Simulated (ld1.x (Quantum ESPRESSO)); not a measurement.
**Ni: generating and testing a TM potential**

Task: generate the file, and judge it by its errors in other configurations, its logarithmic derivatives, its ghosts and its cutoff.

Program: ld1.x (Quantum ESPRESSO) 7.5. Reference atom: LDA (PW92), scalar-relativistic, spherical and spin-unpolarised. All values are calculated.

### 1 Starting point

The settings as typed:

```json
{
 "element": "nickel (Ni, Z = 28)",
 "type": "norm-conserving Troullier–Martins (Kleinman–Bylander form)",
 "frozen core": "[Ne] 3s2",
 "valence charge": "16",
 "reference configuration": "3p6 3d8 4s1.75 4p0.25",
 "partial waves": "4s (bound): rc 1.75 bohr; 3p (bound): rc 1.05 bohr; 4f channel at 0.5 Ry: rc 1.85 bohr; 3d (bound): rc 0.80 bohr",
 "occupied shells without a wave": "4p",
 "local potential": "the d channel",
 "core correction": "not asked for"
}
```

### 2 Generating the potential

Input file Ni.in:

```
 &input
   title='Ni', zed=28., rel=1, dft='PW', iswitch=3,
   config='[Ar] 3d8 4s1.75 4p0.25 4f-2',
   nld=4, rlderiv=2.00, eminld=-7.0, emaxld=5.0, deld=0.02
 /
 &inputp
   pseudotype=2, tm=.true., lloc=2,
   nlcc=.false.,
   file_pseudopw='Ni.UPF', file_wfcaegen='ae.wfc', file_wfcncgen='nc.wfc', file_beta='beta', file_chi='chi'
 /
4
4S  1  0   1.75   0.00  1.75  1.75  0.0
3P  2  1   6.00   0.00  1.05  1.05  0.0
4F  4  3  -2.00   0.50  1.85  1.85  0.0
3D  3  2   8.00   0.00  0.80  0.80  0.0
 &test
   configts(1)='3p6 3d8 4s1.75 4p0.25'
 /
```

Started as:

```
$ ld1.x < Ni.in > Ni.out
```

What the program wrote to Ni.out (without the banner and most projector matrices):

```text
     Program LD1 v.7.5
     --------------------------- All-electron run ----------------------------

     Ni
     scalar relativistic calculation

     atomic number is 28.00
     dft =PW   lsd =0 sic =0 latt =0  beta=0.20 tr2=1.0E-14
     Exchange-correlation= PW
                           (   1   4   0   0   0   0   0)
     mesh =1195 r(mesh) =  98.77016 a.u. xmin = -7.00 dx = 0.01250
     1 Ry =  13.60569312 eV, c = 137.03599908

     n l     nl                  e(Ry)          e(Ha)          e(eV)
     1 0     1S 1( 2.00)      -602.3687      -301.1844     -8195.6440
     2 0     2S 1( 2.00)       -72.0531       -36.0265      -980.3321
     2 1     2P 1( 6.00)       -62.0813       -31.0406      -844.6588
     3 0     3S 1( 2.00)        -8.1604        -4.0802      -111.0282
     3 1     3P 1( 6.00)        -5.2763        -2.6382       -71.7882
     3 2     3D 1( 8.00)        -0.7097        -0.3549        -9.6560
     4 0     4S 1( 1.75)        -0.4560        -0.2280        -6.2042
     4 1     4P 1( 0.25)        -0.1184        -0.0592        -1.6107

     final scf error:  5.7E-15 reached in  29 iterations

     Etot =   -3036.036086 Ry,   -1518.018043 Ha,  -41307.375294 eV

     Ekin =    3076.867448 Ry,    1538.433724 Ha,   41862.914283 eV
     Encl =   -7291.074709 Ry,   -3645.537355 Ha,  -99200.125032 eV
     Eh   =    1299.545778 Ry,     649.772889 Ha,   17681.221061 eV
     Exc  =    -121.374603 Ry,     -60.687302 Ha,   -1651.385606 eV

     normalization and overlap integrals

     s(1S/1S) =  1.000000  <r> =   0.0542  <r2> =    0.0039  r(max) =   0.0353
     s(2S/2S) =  1.000000  <r> =   0.2454  <r2> =    0.0711  r(max) =   0.2055
     s(2P/2P) =  1.000000  <r> =   0.2155  <r2> =    0.0570  r(max) =   0.1641
     s(3S/3S) =  1.000000  <r> =   0.7415  <r2> =    0.6358  r(max) =   0.6410
     s(3P/3P) =  1.000000  <r> =   0.7794  <r2> =    0.7184  r(max) =   0.6491
     s(3D/3D) =  1.000000  <r> =   1.0083  <r2> =    1.3773  r(max) =   0.6252
     s(4S/4S) =  1.000000  <r> =   2.7618  <r2> =    8.9162  r(max) =   2.2096
     s(4P/4P) =  1.000000  <r> =   4.1823  <r2> =   21.2375  r(max) =   3.0966

     ------------------------ End of All-electron run ------------------------

     --------------------- Generating NC pseudopotential ---------------------

      Generating local pot.: lloc=2, matching radius rcloc =   0.8000

      Wfc   4S  rcut= 1.764  Using Troullier-Martins method

      Wfc   3P  rcut= 1.044  Using Troullier-Martins method

      Wfc   4F  rcut= 1.855  Using Troullier-Martins method

     ------------------- End of pseudopotential generation -------------------

     [... the all-electron block is printed once more ...]


     Computing logarithmic derivative in   2.01187
     Computing logarithmic derivative in   2.01187
     Computing the partial wave expansion
     R is outside the sphere for l=    0 j= 0.00
     R is outside the sphere for l=    1 j= 0.00
       no projector for channel:   2
     R is outside the sphere for l=    3 j= 0.00

     ---------------------- Testing the pseudopotential ----------------------

     Ni
     scalar relativistic calculation

     atomic number is 28.00   valence charge is 16.00
     dft =PW   lsd =0 sic =0 latt =0  beta=0.20 tr2=1.0E-14
     mesh =1195 r(mesh) =  98.77016 xmin = -7.00 dx = 0.01250

     n l     nl             e AE (Ry)        e PS (Ry)    De AE-PS (Ry)
     2 1     3P   1( 6.00)       -5.27633       -5.27638        0.00004
     3 2     3D   1( 8.00)       -0.70970       -0.70964       -0.00007
     1 0     4S   1( 1.75)       -0.45600       -0.45600        0.00000
     3 1     4P   1( 0.25)       -0.11839       -0.11906        0.00068

     eps = 8.8E-16  iter = 24

     Etot =   -3036.036086 Ry,   -1518.018043 Ha,  -41307.375294 eV
     Etotps =  -253.857290 Ry,    -126.928645 Ha,   -3453.904388 eV

     Ekin =     192.798334 Ry,      96.399167 Ha,    2623.154970 eV
     Encl =    -680.029287 Ry,    -340.014644 Ha,   -9252.269798 eV
     Ehrt =     224.147778 Ry,     112.073889 Ha,    3049.685877 eV
     Ecxc =     -26.779706 Ry,     -13.389853 Ha,    -364.356468 eV
     Epseu=      36.005592 Ry,      18.002796 Ha,     489.881032 eV

     ---------------------- End of pseudopotential test ----------------------
```

It took 1.5 s on 1 thread of Neoverse-V2, shared host. (Generation and the later configuration tests together.)

Partial waves on a coarse radial grid (AE all-electron, PS pseudo):

| r (bohr) | 3d AE | 3d PS | 3p AE | 3p PS |
| --- | --- | --- | --- | --- |
| 0.093 | 0.0803 | 0.0318 | -0.5762 | 0.0669 |
| 0.185 | 0.3179 | 0.2080 | -0.5063 | 0.2492 |
| 0.278 | 0.5806 | 0.5144 | 0.0421 | 0.5080 |
| 0.370 | 0.7825 | 0.7940 | 0.5908 | 0.7790 |
| 0.463 | 0.9096 | 0.9473 | 0.9730 | 1.0096 |
| 0.555 | 0.9689 | 0.9895 | 1.1668 | 1.1547 |
| 0.648 | 0.9799 | 0.9835 | 1.2198 | 1.2055 |
| 0.740 | 0.9589 | 0.9590 | 1.1805 | 1.1743 |
| 0.833 | 0.9185 | 0.9185 | 1.0888 | 1.0875 |
| 0.925 | 0.8683 | 0.8683 | 0.9742 | 0.9741 |
| 1.018 | 0.8129 | 0.8129 | 0.8519 | 0.8519 |
| 1.110 | 0.7570 | 0.7570 | 0.7346 | 0.7346 |
| 1.203 | 0.7016 | 0.7016 | 0.6252 | 0.6252 |
| 1.295 | 0.6489 | 0.6489 | 0.5284 | 0.5284 |
| 1.388 | 0.5986 | 0.5986 | 0.4428 | 0.4428 |
| 1.480 | 0.5519 | 0.5519 | 0.3698 | 0.3698 |
| 1.573 | 0.5081 | 0.5081 | 0.3070 | 0.3070 |
| 1.665 | 0.4680 | 0.4680 | 0.2545 | 0.2545 |
| 1.758 | 0.4306 | 0.4306 | 0.2100 | 0.2100 |
| 1.850 | 0.3964 | 0.3964 | 0.1732 | 0.1732 |
| 1.943 | 0.3647 | 0.3647 | 0.1423 | 0.1423 |
| 2.035 | 0.3359 | 0.3359 | 0.1169 | 0.1169 |
| 2.128 | 0.3091 | 0.3091 | 0.0957 | 0.0957 |
| 2.220 | 0.2847 | 0.2847 | 0.0785 | 0.0785 |
| 2.313 | 0.2621 | 0.2621 | 0.0641 | 0.0641 |
| 2.405 | 0.2415 | 0.2415 | 0.0525 | 0.0525 |

### 3 Transferability test

Input file Ni.test.in:

```
 &input
   title='Ni', zed=28., rel=1, dft='PW', iswitch=2,
   config='[Ar] 3d8 4s1.75 4p0.25 4f-2'
 /
 &test
   file_pseudo='Ni.UPF', nconf=10,
   configts(1)='3p6 3d8 4s1.75 4p0.25',
   configts(2)='3p6 3d8 4s2 4p0',
   configts(3)='3p6 3d8 4s1 4p0',
   configts(4)='3p6 3d8 4s0 4p0',
   configts(5)='3p6 3d8 4s1 4p1',
   configts(6)='3p6 3d8 4s1.5 4p0',
   configts(7)='3p6 3d8 4s0 4p1',
   configts(8)='3p6 3d8.5 4s1.5 4p0',
   configts(9)='3p6 3d8 4s1.75 4p0.25', lsdts(9)=1,
   configts(10)='3p6 3d8 4s2 4p0', lsdts(10)=1
 /
```

Started as:

```
$ ld1.x < Ni.test.in > Ni.test.out
```

Ni.test.out, the pseudopotential blocks, each with the warnings that came before it:

```text
     ---------------------- Testing the pseudopotential ----------------------

     Ni
     scalar relativistic calculation

     atomic number is 28.00   valence charge is 16.00
     dft =PW   lsd =0 sic =0 latt =0  beta=0.20 tr2=1.0E-14
     mesh =1195 r(mesh) =  98.77016 xmin = -7.00 dx = 0.01250

     n l     nl             e AE (Ry)        e PS (Ry)    De AE-PS (Ry)
     2 1     3P   1( 6.00)       -5.27633       -5.27638        0.00004
     3 2     3D   1( 8.00)       -0.70970       -0.70964       -0.00007
     1 0     4S   1( 1.75)       -0.45600       -0.45600        0.00000
     3 1     4P   1( 0.25)       -0.11839       -0.11906        0.00068

     eps = 4.1E-15  iter = 24

     Etot =   -3036.036086 Ry,   -1518.018043 Ha,  -41307.375294 eV
     Etotps =  -253.857288 Ry,    -126.928644 Ha,   -3453.904358 eV

     Ekin =     192.798337 Ry,      96.399169 Ha,    2623.155011 eV
     Encl =    -680.029288 Ry,    -340.014644 Ha,   -9252.269805 eV
     Ehrt =     224.147777 Ry,     112.073889 Ha,    3049.685870 eV
     Ecxc =     -26.779706 Ry,     -13.389853 Ha,    -364.356468 eV
     Epseu=      36.005592 Ry,      18.002796 Ha,     489.881034 eV

     ---------------------- End of pseudopotential test ----------------------

     ---------------------- Testing the pseudopotential ----------------------

     Ni
     [...]
     n l     nl             e AE (Ry)        e PS (Ry)    De AE-PS (Ry)
     2 1     3P   1( 6.00)       -5.23750       -5.23919        0.00169
     3 2     3D   1( 8.00)       -0.67180       -0.67306        0.00126
     1 0     4S   1( 2.00)       -0.43067       -0.43078        0.00011
     3 1     4P   1( 0.00)       -0.09830       -0.09914        0.00084

     eps = 3.4E-15  iter = 17

     Etot =   -3036.119779 Ry,   -1518.059890 Ha,  -41308.514003 eV
     Etotps =  -253.940815 Ry,    -126.970408 Ha,   -3455.040804 eV
     dEtot_ae =      -0.083694 Ry
     dEtot_ps =      -0.083527 Ry,   Delta E=      -0.000166 Ry

     [...]
     ---------------------- End of pseudopotential test ----------------------

     ---------------------- Testing the pseudopotential ----------------------

     Ni
     [...]
     n l     nl             e AE (Ry)        e PS (Ry)    De AE-PS (Ry)
     2 1     3P   1( 6.00)       -5.91373       -5.90863       -0.00510  !
     3 2     3D   1( 8.00)       -1.34235       -1.33838       -0.00397
     1 0     4S   1( 1.00)       -0.99266       -0.99314        0.00049
     3 1     4P   1( 0.00)       -0.57281       -0.57381        0.00100

     eps = 6.1E-15  iter = 18

     Etot =   -3035.414623 Ry,   -1517.707312 Ha,  -41298.919866 eV
     Etotps =  -253.235421 Ry,    -126.617711 Ha,   -3445.443429 eV
     dEtot_ae =       0.621462 Ry
     dEtot_ps =       0.621867 Ry,   Delta E=      -0.000404 Ry

     [...]
     ---------------------- End of pseudopotential test ----------------------

     Warning: n=1, l=0 expected 0 nodes, found 1
     ---------------------- Testing the pseudopotential ----------------------

     Ni
     [...]
     n l     nl             e AE (Ry)        e PS (Ry)    De AE-PS (Ry)
     2 1     3P   1( 6.00)       -6.69241       -6.68393       -0.00848  !
     3 2     3D   1( 8.00)       -2.11016       -2.10430       -0.00586  !
     1 0     4S   1( 0.00)       -1.60490       -1.60490        0.00000
     3 1     4P   1( 0.00)       -1.10631       -1.10940        0.00309

     eps = 9.8E-15  iter = 17

     Etot =   -3034.117141 Ry,   -1517.058571 Ha,  -41281.266723 eV
     Etotps =  -251.935557 Ry,    -125.967779 Ha,   -3427.757880 eV
     dEtot_ae =       1.918945 Ry
     dEtot_ps =       1.921731 Ry,   Delta E=      -0.002786 Ry

     [...]
     ---------------------- End of pseudopotential test ----------------------

     ---------------------- Testing the pseudopotential ----------------------

     Ni
     [...]
     n l     nl             e AE (Ry)        e PS (Ry)    De AE-PS (Ry)
     2 1     3P   1( 6.00)       -5.38211       -5.37761       -0.00450
     3 2     3D   1( 8.00)       -0.81255       -0.80889       -0.00366
     1 0     4S   1( 1.00)       -0.52208       -0.52214        0.00005
     3 1     4P   1( 1.00)       -0.16599       -0.16645        0.00046

     eps = 9.1E-15  iter = 14

     Etot =   -3035.775928 Ry,   -1517.887964 Ha,  -41303.835667 eV
     Etotps =  -253.597535 Ry,    -126.798767 Ha,   -3450.370235 eV
     dEtot_ae =       0.260158 Ry
     dEtot_ps =       0.259753 Ry,   Delta E=       0.000405 Ry

     [...]
     ---------------------- End of pseudopotential test ----------------------

     ---------------------- Testing the pseudopotential ----------------------

     Ni
     [...]
     n l     nl             e AE (Ry)        e PS (Ry)    De AE-PS (Ry)
     2 1     3P   1( 6.00)       -5.56066       -5.55915       -0.00151
     3 2     3D   1( 8.00)       -0.99270       -0.99147       -0.00123
     1 0     4S   1( 1.50)       -0.70201       -0.70212        0.00011
     3 1     4P   1( 0.00)       -0.32295       -0.32390        0.00094

     eps = 3.0E-15  iter = 16

     Etot =   -3035.837561 Ry,   -1517.918780 Ha,  -41304.674223 eV
     Etotps =  -253.658523 Ry,    -126.829261 Ha,   -3451.200018 eV
     dEtot_ae =       0.198525 Ry
     dEtot_ps =       0.198765 Ry,   Delta E=      -0.000240 Ry

     [...]
     ---------------------- End of pseudopotential test ----------------------

     ---------------------- Testing the pseudopotential ----------------------

     Ni
     [...]
     n l     nl             e AE (Ry)        e PS (Ry)    De AE-PS (Ry)
     2 1     3P   1( 6.00)       -6.03422       -6.02541       -0.00881  !
     3 2     3D   1( 8.00)       -1.45821       -1.45158       -0.00663  !
     1 0     4S   1( 0.00)       -1.06593       -1.06829        0.00235
     3 1     4P   1( 1.00)       -0.63618       -0.63763        0.00145

     eps = 6.9E-15  iter = 18

     Etot =   -3034.990354 Ry,   -1517.495177 Ha,  -41293.147392 eV
     Etotps =  -252.810976 Ry,    -126.405488 Ha,   -3439.668563 eV
     dEtot_ae =       1.045732 Ry
     dEtot_ps =       1.046312 Ry,   Delta E=      -0.000580 Ry

     [...]
     ---------------------- End of pseudopotential test ----------------------

     ---------------------- Testing the pseudopotential ----------------------

     Ni
     [...]
     n l     nl             e AE (Ry)        e PS (Ry)    De AE-PS (Ry)
     2 1     3P   1( 6.00)       -5.04394       -5.04339       -0.00055
     3 2     3D   1( 8.50)       -0.50390       -0.50421        0.00031
     1 0     4S   1( 1.50)       -0.38722       -0.38918        0.00196
     3 1     4P   1( 0.00)       -0.07914       -0.07963        0.00049

     eps = 5.0E-15  iter = 18

     Etot =   -3036.208366 Ry,   -1518.104183 Ha,  -41309.719280 eV
     Etotps =  -254.029294 Ry,    -127.014647 Ha,   -3456.244616 eV
     dEtot_ae =      -0.172280 Ry
     dEtot_ps =      -0.172006 Ry,   Delta E=      -0.000274 Ry

     [...]
     ---------------------- End of pseudopotential test ----------------------

     ---------------------- Testing the pseudopotential ----------------------

     Ni
     [...]
     n l     nl             e AE (Ry)        e PS (Ry)    De AE-PS (Ry)
     2 1     3P   1( 3.00)       -5.34344       -5.36292        0.01947  !
     3 2     3D   1( 5.00)       -0.77097       -0.78554        0.01458  !
     1 0     4S   1( 1.00)       -0.47654       -0.47553       -0.00102
     3 1     4P   1( 0.25)       -0.13003       -0.13079        0.00076
     2 1     3P   2( 3.00)       -5.18568       -5.15926       -0.02641  !
     3 2     3D   2( 3.00)       -0.62776       -0.60789       -0.01987  !
     1 0     4S   2( 0.75)       -0.42776       -0.42913        0.00136
     3 1     4P   2( 0.00)       -0.10191       -0.10247        0.00056

     eps = 4.9E-15  iter = 26

     Etot =   -3036.112477 Ry,   -1518.056239 Ha,  -41308.414651 eV
     Etotps =  -253.950788 Ry,    -126.975394 Ha,   -3455.176490 eV
     dEtot_ae =      -0.076391 Ry
     dEtot_ps =      -0.093500 Ry,   Delta E=       0.017109 Ry

     [...]
     ---------------------- End of pseudopotential test ----------------------

     ---------------------- Testing the pseudopotential ----------------------

     Ni
     [...]
     n l     nl             e AE (Ry)        e PS (Ry)    De AE-PS (Ry)
     2 1     3P   1( 3.00)       -5.30740       -5.32919        0.02180  !
     3 2     3D   1( 5.00)       -0.73429       -0.75068        0.01639  !
     1 0     4S   1( 1.00)       -0.44270       -0.44170       -0.00100
     3 1     4P   1( 0.00)       -0.10247       -0.10333        0.00086
     2 1     3P   2( 3.00)       -5.15063       -5.12569       -0.02495  !
     3 2     3D   2( 3.00)       -0.59575       -0.57727       -0.01847  !
     1 0     4S   2( 1.00)       -0.41766       -0.41933        0.00166
     3 1     4P   2( 0.00)       -0.09433       -0.09507        0.00074

     eps = 8.5E-15  iter = 20

     Etot =   -3036.189067 Ry,   -1518.094534 Ha,  -41309.456715 eV
     Etotps =  -254.027567 Ry,    -127.013783 Ha,   -3456.221120 eV
     dEtot_ae =      -0.152982 Ry
     dEtot_ps =      -0.170279 Ry,   Delta E=       0.017297 Ry

     [...]
     ---------------------- End of pseudopotential test ----------------------
```

The tests as a table, with energies relative to 3p6 3d8 4s1.75 4p0.25. Spin-polarised rows fill open shells by Hund's rule and count from the unpolarised reference. A star marks tests that logged a warning.

| valence configuration | charge | ΔE all-electron (eV) | error AE − PS (meV) |
| --- | --- | --- | --- |
| 3p6 3d8 4s2 4p0 | 0 | -1.139 | -2.3 |
| 3p6 3d8 4s1 4p0 | +1 | 8.455 | -5.5 |
| 3p6 3d8 4s0 4p0 * | +2 | 26.109 | -38 |
| 3p6 3d8 4s1 4p1 | 0 | 3.540 | +5.5 |
| 3p6 3d8 4s1.5 4p0 | +0.5 | 2.701 | -3.3 |
| 3p6 3d8 4s0 4p1 | +1 | 14.228 | -7.9 |
| 3p6 3d8.5 4s1.5 4p0 | 0 | -2.344 | -3.7 |
| 3p6 3d8 4s1.75 4p0.25 (spin-polarised) | 0 | -1.039 | +233 |
| 3p6 3d8 4s2 4p0 (spin-polarised) | 0 | -2.081 | +235 |

### 4 Scattering by logarithmic derivatives

Taken from the files of the generation run. The phase is arctan(r·u′/u) with u = r·R, unwrapped, with energies in Ry. A pole is an energy at which the radial function vanishes at the test radius. The pseudo phase is shifted by a multiple of π to meet the all-electron one at the reference energy. Levels narrower than the energy grid can be missing from the poles. The last column is the largest difference on the grid between −1 and +1 Ry.

| channel | radius (bohr) | reference (Ry) | poles AE | poles PS | window around the reference with phases within 0.05 rad (Ry) | largest difference near zero (rad) |
| --- | --- | --- | --- | --- | --- | --- |
| s | 2.01 | -0.46 | 3.90 | 0.64, 4.74 | below 0.1 | 2.089 |
| p | 2.01 | -5.28 | -5.21 | -5.21 | the whole range | 0.016 |
| d | 2.01 | -0.71 | -0.41 | -0.41 | the whole range | 0.001 |
| f | 2.01 | 0.50 | none | none | the whole range | 0.000 |

Phases (rad) along the scan:

| E (Ry) | s AE | s PS | f AE | f PS |
| --- | --- | --- | --- | --- |
| -7.00 | 1.373 | 1.360 | 1.406 | 1.406 |
| -6.48 | 1.360 | 1.350 | 1.401 | 1.401 |
| -5.96 | 1.347 | 1.338 | 1.396 | 1.396 |
| -5.44 | 1.333 | 1.324 | 1.390 | 1.390 |
| -4.92 | 1.316 | 1.307 | 1.384 | 1.384 |
| -4.40 | 1.296 | 1.287 | 1.377 | 1.377 |
| -3.88 | 1.271 | 1.262 | 1.369 | 1.369 |
| -3.36 | 1.239 | 1.229 | 1.360 | 1.360 |
| -2.84 | 1.196 | 1.186 | 1.350 | 1.350 |
| -2.32 | 1.137 | 1.126 | 1.338 | 1.338 |
| -1.80 | 1.047 | 1.036 | 1.325 | 1.325 |
| -1.28 | 0.896 | 0.886 | 1.309 | 1.309 |
| -0.76 | 0.610 | 0.607 | 1.290 | 1.290 |
| -0.24 | 0.055 | 0.050 | 1.266 | 1.266 |
| 0.28 | -0.625 | -0.742 | 1.236 | 1.236 |
| 0.80 | -1.038 | -3.127 | 1.197 | 1.197 |
| 1.32 | -1.248 | -4.221 | 1.143 | 1.143 |
| 1.84 | -1.367 | -4.413 | 1.065 | 1.065 |
| 2.36 | -1.443 | -4.515 | 0.942 | 0.942 |
| 2.88 | -1.497 | -4.581 | 0.726 | 0.728 |
| 3.40 | -1.538 | -4.629 | 0.317 | 0.321 |
| 3.92 | -1.572 | -4.666 | -0.322 | -0.317 |
| 4.44 | -1.601 | -4.697 | -0.852 | -0.852 |
| 4.96 | -1.628 | -4.723 | -1.140 | -1.155 |

### 5 Cutoff and ghost test in a Bessel basis

A separate test, outside the generator: the pseudo-atom's Hamiltonian at the reference potential is diagonalised in spherical Bessel functions j_l(qr) that vanish at 20 bohr, with q² up to the cutoff.

All-electron valence levels (Ry): 4s -0.4560, 3p -5.2763, 4p -0.1184, 3d -0.7097. The lowest levels of each channel (Ry) by cutoff; the last column sums, over occupied levels, occupation times the distance from the level at 400 Ry. A positive value at high cutoff is not a bound level.

| cutoff (Ry) | s #1 | s #2 | p #1 | p #2 | f #1 | d #1 | Σ f·Δε (mRy) |
| --- | --- | --- | --- | --- | --- | --- | --- |
| 8 | -2.0910 | -0.4475 | -1.5046 | -0.0207 | 0.1019 | 0.0491 | 28738.7 |
| 18 | -15.4520 | -0.4529 | -3.3742 | -0.0637 | 0.1019 | 0.0485 | 17495.9 |
| 35 | -29.0421 | -0.4557 | -4.8719 | -0.1039 | 0.1019 | 0.0475 | 8486.7 |
| 55 | -37.3272 | -0.4560 | -5.2238 | -0.1163 | 0.1019 | 0.0446 | 6348.5 |
| 90 | -42.9675 | -0.4560 | -5.2757 | -0.1189 | 0.1019 | -0.0529 | 5256.7 |
| 140 | -44.9084 | -0.4560 | -5.2762 | -0.1190 | 0.1019 | -0.4357 | 2191.7 |
| 230 | -45.2003 | -0.4560 | -5.2764 | -0.1191 | 0.1019 | -0.6929 | 132.7 |
| 300 | -45.2019 | -0.4560 | -5.2764 | -0.1191 | 0.1019 | -0.7091 | 3.0 |
| 400 | -45.2068 | -0.4560 | -5.2764 | -0.1191 | 0.1019 | -0.7095 | 0.0 |

The sum stays within 10 mRy from 300 Ry and within 1 mRy only somewhere over 300 Ry. The sum leaves out empty levels, which can need more. Ghost test: ghost state, bound below the all-electron valence or empty levels of the same l: s at -615.1 eV.

### 6 What came out

| quantity | value |
| --- | --- |
| cutoffs for 10 and 1 mRy, occupied levels | 300 Ry and over 300 Ry |
| bound ghosts | s at -615.07 eV |
| largest test error (AE − PS), unpolarised tests | -38 meV, for 3p6 3d8 4s0 4p0 (this test logged a warning) |
| largest phase difference near zero energy, channels read | 2.089 rad |

In words: It has a bound ghost (s), a state that the atom doesn't have, and that rules the file out. By total energies transferability is fair: the largest error is 38 meV on 26.1 eV, for 3p6 3d8 4s0 4p0. The spin-polarised tests miss by far more, up to 235 meV (3p6 3d8 4s2 4p0). It counts as very hard, with 300 Ry needed at the looser tolerance. The tighter tolerance needs over 300 Ry, and converged work needs a cutoff nearer that. The slowest occupied level is 3d: taken alone it needs 300 Ry to come within 1 mRy, against 90 Ry for 3p. Near zero energy the largest phase difference among the channels read is 2.09 rad, in the s channel. The pseudo curves have a pole with no partner nearby in the atom's: s at 0.64 Ry. At positive energy that is a spurious or a displaced resonance.
